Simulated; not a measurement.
A first try at an active-space calculation of AsFH4Si, SMILES F[SiH2][AsH2], using the program through its Python package.

`cas_asfh4si.py`:
```python
'''Static correlation in AsFH4Si: natural occupations of an active space.'''

import warnings

import dft

config = {
    'basis_set': 'def2-SVP',
}


def main() -> None:
    warnings.simplefilter('ignore', dft.DeckWarning)

    mol = (
        dft.Crystal.molecule()
        .atom('F', (-2.1431, -0.1132, 0.2623))
        .atom('Si', (-0.6809, -0.1961, -0.4814))
        .atom('As', (0.9226, -0.4057, 1.1409))
        .atom('H', (-0.5765, -1.3632, -1.3603))
        .atom('H', (-0.4135, 1.0079, -1.2943))
        .atom('H', (0.8275, 1.1145, 1.5546))
        .atom('H', (2.1252, -0.1122, 0.1326))
    )

    calc = (
        mol.calculation()
        .basis(gaussian=config['basis_set'])
        .correlation(active_electrons=4, active_orbitals=4)
    )
    for method in [None, 'sc_nevpt2']:
        data = (calc if method is None else calc.correlation(method)).run().report
        space = data['configurations']
        state = space['states'][0]
        print(method or 'casscf', f'total {data["total_energy"] / 27.211386246:.6f} Ha, active-space state {state["energy"]["hartree"]:.6f} Ha, mean field {data["reference_energy_ev"] / 27.211386246:.6f} Ha')
        print('  determinants', state['n_determinants'], ' natural occupations', [round(n, 3) for n in space['natural_occupations']])
    print('effectively unpaired electrons, sum of min(n, 2 - n):', round(sum(min(n, 2 - n) for n in space['natural_occupations']), 3))


if __name__ == '__main__':
    main()
```

Running `python cas_asfh4si.py` prints:
```text
Traceback (most recent call last):
  File "cas_asfh4si.py", line 41, in <module>
    main()
    ~~~~^^
  File "cas_asfh4si.py", line 35, in main
    print(method or 'casscf', f'total {data["total_energy"] / 27.211386246:.6f} Ha, active-space state {state["energy"]["hartree"]:.6f} Ha, mean field {data["reference_energy_ev"] / 27.211386246:.6f} Ha')
                                       ~~~~^^^^^^^^^^^^^^^^
KeyError: 'total_energy'
```

Why does it end like this?

The fault: the report has no such key (the free energy stands under free_energy_ev). Mended:

```diff
--- before
+++ after
@@ -34,3 +34,3 @@
         state = space['states'][0]
-        print(method or 'casscf', f'total {data["total_energy"] / 27.211386246:.6f} Ha, active-space state {state["energy"]["hartree"]:.6f} Ha, mean field {data["reference_energy_ev"] / 27.211386246:.6f} Ha')
+        print(method or 'casscf', f'total {data["free_energy_ev"] / 27.211386246:.6f} Ha, active-space state {state["energy"]["hartree"]:.6f} Ha, mean field {data["reference_energy_ev"] / 27.211386246:.6f} Ha')
         print('  determinants', state['n_determinants'], ' natural occupations', [round(n, 3) for n in space['natural_occupations']])
```

With that change:

```console
$ python cas_asfh4si.py
casscf total -2624.529658 Ha, active-space state -2624.529658 Ha, mean field -2624.495557 Ha
  determinants 36  natural occupations [1.972, 1.965, 0.033, 0.03]
sc_nevpt2 total -2625.022083 Ha, active-space state -2624.529653 Ha, mean field -2624.495557 Ha
  determinants 36  natural occupations [1.972, 1.965, 0.033, 0.03]
effectively unpaired electrons, sum of min(n, 2 - n): 0.127
```

Reading the output:
- Total energies depend on the basis set; only differences at equal settings carry meaning.
- The geometry is a force-field or estimated start, not a minimum of this method, and the basis set is short of its limit. The active space starts as a window about the frontier orbitals and is then optimised, not chosen by chemistry.
- Wall time of the script: 13 s on 1 thread of Arm Neoverse V1, on a shared host, peak memory 0.24 GiB.

(Lines on the test bed's own set-up are left out of the output.)
